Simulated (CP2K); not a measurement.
# BNH3SBr (SMILES NB(S)Br): PM6

Aim: the vertical ionisation energy of BNH3SBr at PM6, from 2 runs. 

The results are computed with CP2K 2026.2.

4 further runs of the same task are left out: 4 set aside as unsound or not needed.

## 1. The structure to begin with

BNH3SBr has 7 atoms, charge 0, and is taken as a singlet. As SMILES, `NB(S)Br`. Geometry: relaxed at GFN2-xTB. This is one conformer, not always the lowest.

Bond lengths: N1–B2 1.387 Å, B2–S3 1.810 Å, B2–Br4 1.895 Å, N1–H5 1.007 Å, N1–H6 1.006 Å, S3–H7 1.329 Å. Angles: N1–B2–S3 122.3°, N1–B2–Br4 118.8°, S3–B2–Br4 118.9°, B2–N1–H5 122.5°, B2–N1–H6 124.8°, B2–S3–H7 97.5°, H5–N1–H6 112.7°.

## 2. Energy and gradient at PM6

File job.inp:

```
&FORCE_EVAL
  METHOD QUICKSTEP
  &DFT
    CHARGE 0
    MULTIPLICITY 1
    &QS
      METHOD PM6
      EPS_DEFAULT 1.0E-10
      &SE
        &COULOMB
          CUTOFF [angstrom] 50
          RC_RANGE [angstrom] 0
        &END
        &EXCHANGE
          CUTOFF [angstrom] 50
          RC_RANGE [angstrom] 0
        &END
      &END
    &END
    &POISSON
      PERIODIC NONE
      POISSON_SOLVER ANALYTIC
    &END
    &SCF
      SCF_GUESS ATOMIC
      EPS_SCF 1.0E-06
      MAX_SCF 150
      ADDED_MOS 4
      &DIAGONALIZATION
        ALGORITHM STANDARD
      &END
      &MIXING
        METHOD DIRECT_P_MIXING
        ALPHA 0.4
      &END
    &END
    &PRINT
      &MOMENTS
        PERIODIC F
        REFERENCE COM
        MAX_MOMENT 1
      &END
      &MO ON
        ENERGIES T
        OCCUPATION_NUMBERS T
        NDIGITS 6
        &EACH
          QS_SCF 0
        &END
        ADD_LAST NUMERIC
      &END
      &HIRSHFELD OFF
      &END
    &END
  &END
  &SUBSYS
    &CELL
      ABC [angstrom] 19.3 19.2 18.6
      PERIODIC NONE
    &END
    &COORD
      N     -0.227750     0.921340    -0.008550
      B     -0.267770    -0.437780    -0.284100
      S      0.922830    -1.603670     0.422100
      Br    -1.619320    -1.095210    -1.438980
      H     -0.888370     1.573150    -0.400680
      H      0.448340     1.366090     0.588980
      H      1.632040    -0.723920     1.121230
    &END
    &TOPOLOGY
      &CENTER_COORDINATES
      &END
    &END
  &END
  &PRINT
    &FORCES ON
    &END
  &END
&END

&GLOBAL
  PROJECT job
  RUN_TYPE ENERGY_FORCE
  PRINT_LEVEL MEDIUM
&END
```

Started as:

```
$ OMP_NUM_THREADS=1 cp2k.psmp -i job.inp > job.out 2>&1
```

The log of the run:

```text
CP2K| version string:                                       CP2K version 2026.2
[...]
 GLOBAL| Method name                                                        CP2K
[...]
 GLOBAL| Run type                                                   ENERGY_FORCE
[...]
                             - Atoms:                                          7
[...]
                             - Spherical basis functions:                     29
[...]
 Number of electrons:                                                         24
[...]
     1 P_Mix/Diag. 0.40E+00    0.0     0.62976845       -20.6580434378 -2.07E+01
[...]
    19 DIIS/Diag.  0.18E-06    0.0     0.00000037       -25.0348040732 -1.48E-12
  *** SCF run converged in    19 steps ***
  Core-core repulsion energy [eV]:                           1181.20706532781355
  Core Hamiltonian energy [eV]:                             -1054.94608781439206
  Two-electron integral energy [eV]:                        -1614.98528184759084
  Electronic energy [eV]:                                   -1862.43872873818759
  Total energy [eV]:                                         -681.23166341037404
  Atomic reference energy [eV]:                               678.53458235894220
  Heat of formation [kcal/mol]:                               -62.19617152084264
[...]
 SE_DIPOLE| Moment [Debye]         -0.81871282      -3.59291174      -1.26361005
 SE_DIPOLE| Derivative [a.u.]       0.00000000       0.00000000       0.00000000
 ENERGY| Total FORCE_EVAL ( QS ) energy [hartree]            -25.034804073231587
 FORCES| Atomic forces [hartree/bohr]
 FORCES|   Atom     x               y               z               |f|
 FORCES|      1 -6.03120216E-03  3.14748148E-03 -4.19549046E-03   7.99275793E-03
 FORCES|      2  8.75836326E-03 -3.23399701E-03  6.23769863E-03   1.12283814E-02
 FORCES|      3 -5.19184865E-03 -4.50839984E-03 -4.80543244E-03   8.38887015E-03
 FORCES|      4 -5.03225651E-03  4.09081910E-03 -3.14250972E-03   7.20650913E-03
 FORCES|      5  5.69437828E-04 -1.68368773E-03  1.76868952E-04   1.78615409E-03
 FORCES|      6 -1.07983188E-03 -3.07500821E-03 -1.34752854E-03   3.52669045E-03
 FORCES|      7  8.00733811E-03  5.26279221E-03  7.07639358E-03   1.19117501E-02
 FORCES| Sum     1.24900090E-16  9.02056208E-17 -3.19189120E-16
 FORCES| Total atomic force                                       3.54427398E-16
[...]
```

It took 0.28 s on 1 thread of Arm Neoverse V1, shared host.

## 3. The doublet cation at the same level

File qs.inp:

```
&GLOBAL
  PROJECT qs
  RUN_TYPE ENERGY_FORCE
  PRINT_LEVEL MEDIUM
&END GLOBAL

&FORCE_EVAL
  METHOD QS
  &DFT
    CHARGE 1
    MULTIPLICITY 2
    UNRESTRICTED_KOHN_SHAM T
    &QS
      METHOD PM6
      EPS_DEFAULT 1.0E-10
      &SE
        &COULOMB
          CUTOFF [angstrom] 50
          RC_RANGE [angstrom] 0
        &END COULOMB
        &EXCHANGE
          CUTOFF [angstrom] 50
          RC_RANGE [angstrom] 0
        &END EXCHANGE
      &END SE
    &END QS
    &POISSON
      PERIODIC NONE
      POISSON_SOLVER ANALYTIC
    &END POISSON
    # SCF settings
    &SCF
      SCF_GUESS ATOMIC
      EPS_SCF 1.0E-06
      MAX_SCF 100
      ADDED_MOS 2
      &DIAGONALIZATION
        ALGORITHM STANDARD
      &END DIAGONALIZATION
      &MIXING
        METHOD DIRECT_P_MIXING
        ALPHA 0.4
      &END MIXING
    &END SCF
    # extra output
    &PRINT
      &MOMENTS
        PERIODIC F
        REFERENCE COM
        MAX_MOMENT 1
      &END MOMENTS
      &MO ON
        ENERGIES T
        OCCUPATION_NUMBERS T
        NDIGITS 6
        &EACH
          QS_SCF 0
        &END EACH
        ADD_LAST NUMERIC
      &END MO
      &HIRSHFELD OFF
      &END HIRSHFELD
    &END PRINT
  &END DFT
  &SUBSYS
    # vacuum box
    &CELL
      ABC [angstrom] 19.3 19.2 18.6
      PERIODIC NONE
    &END CELL
    &COORD
      N     -0.227750     0.921340    -0.008550
      B     -0.267770    -0.437780    -0.284100
      S      0.922830    -1.603670     0.422100
      Br    -1.619320    -1.095210    -1.438980
      H     -0.888370     1.573150    -0.400680
      H      0.448340     1.366090     0.588980
      H      1.632040    -0.723920     1.121230
    &END COORD
    &TOPOLOGY
      &CENTER_COORDINATES
      &END CENTER_COORDINATES
    &END TOPOLOGY
  &END SUBSYS
  &PRINT
    &FORCES ON
    &END FORCES
  &END PRINT
&END FORCE_EVAL
```

Started as:

```
$ OMP_NUM_THREADS=1 cp2k.psmp qs.inp > qs.out
```

The log of the run:

```text
CP2K| version string:                                       CP2K version 2026.2
[...]
 GLOBAL| Method name                                                        CP2K
[...]
 GLOBAL| Run type                                                   ENERGY_FORCE
[...]
                             - Atoms:                                          7
[...]
                             - Spherical basis functions:                     29
[...]
 Number of electrons:                                                         12
[...]
     1 P_Mix/Diag. 0.40E+00    0.0     0.43644433       -21.0256846563 -2.10E+01
[...]
    26 DIIS/Diag.  0.18E-06    0.0     0.00000082       -24.7030810686 -5.50E-12
  *** SCF run converged in    26 steps ***
  Core-core repulsion energy [eV]:                           1181.20706532781355
  Core Hamiltonian energy [eV]:                             -1012.42662018713679
  Two-electron integral energy [eV]:                        -1681.97093307493446
  Electronic energy [eV]:                                   -1853.41208672460380
  Total energy [eV]:                                         -672.20502139679047
  Atomic reference energy [eV]:                               678.53458235894220
  Heat of formation [kcal/mol]:                               145.96315488725625
[...]
 SE_DIPOLE| Moment [Debye]         -6.71250515      -2.02333368      -5.50994143
 SE_DIPOLE| Derivative [a.u.]       0.00000000       0.00000000       0.00000000
 ENERGY| Total FORCE_EVAL ( QS ) energy [hartree]            -24.703081068583867
 FORCES| Atomic forces [hartree/bohr]
 FORCES|   Atom     x               y               z               |f|
 FORCES|      1  3.21713155E-03 -1.76748073E-02 -8.96203015E-04   1.79875492E-02
 FORCES|      2 -1.75748093E-02  1.24159120E-02 -1.11549027E-02   2.42375875E-02
 FORCES|      3  4.19453971E-03 -5.38704352E-03  2.25120776E-03   7.18904288E-03
 FORCES|      4  6.29223046E-03  5.73095498E-03  5.83802415E-03   1.03207817E-02
 FORCES|      5 -4.02652726E-03  2.37450145E-03 -2.60303190E-03   5.35041624E-03
 FORCES|      6  4.15641156E-05  2.88110609E-03  6.03054163E-04   2.94383665E-03
 FORCES|      7  7.85587076E-03 -3.40623751E-04  5.96185156E-03   9.86784697E-03
 FORCES| Sum    -2.49800181E-16 -2.91433544E-16 -2.77555756E-16
 FORCES| Total atomic force                                       4.73677990E-16
[...]
```

Run time: 0.32 s. Hardware: 1 thread of Arm Neoverse V1, shared host.

## 4. Summary of results

Level: PM6.

| quantity | value |
| --- | --- |
| singlet BNH3SBr: total energy | -25.03480 Eh |
| singlet BNH3SBr: dipole moment | 3.90 D |
| singlet BNH3SBr: HOMO energy | -9.38 eV |
| singlet BNH3SBr: LUMO energy | -0.90 eV |
| singlet BNH3SBr: HOMO–LUMO gap | 8.48 eV |
| singlet BNH3SBr: heat of formation at this unrelaxed shape | -62.2 kcal/mol |
| singlet BNH3SBr: largest force on an atom | 0.613 eV/Å |
| doublet cation: total energy | -24.70308 Eh |
| doublet cation: HOMO energy (highest over α and β) | -14.83 eV |
| doublet cation: LUMO energy (lowest over α and β) | -8.64 eV |
| doublet cation: heat of formation at this unrelaxed shape | 146.0 kcal/mol |
| doublet cation: largest force on an atom | 1.246 eV/Å |
| vertical ionisation energy (to the doublet cation) | 9.027 eV |

**Reading.** Removing an electron at fixed nuclei costs 9.03 eV (208 kcal/mol). The largest force (singlet BNH3SBr) is 0.61 eV/Å: the shape isn't a stationary point for this species at this level.
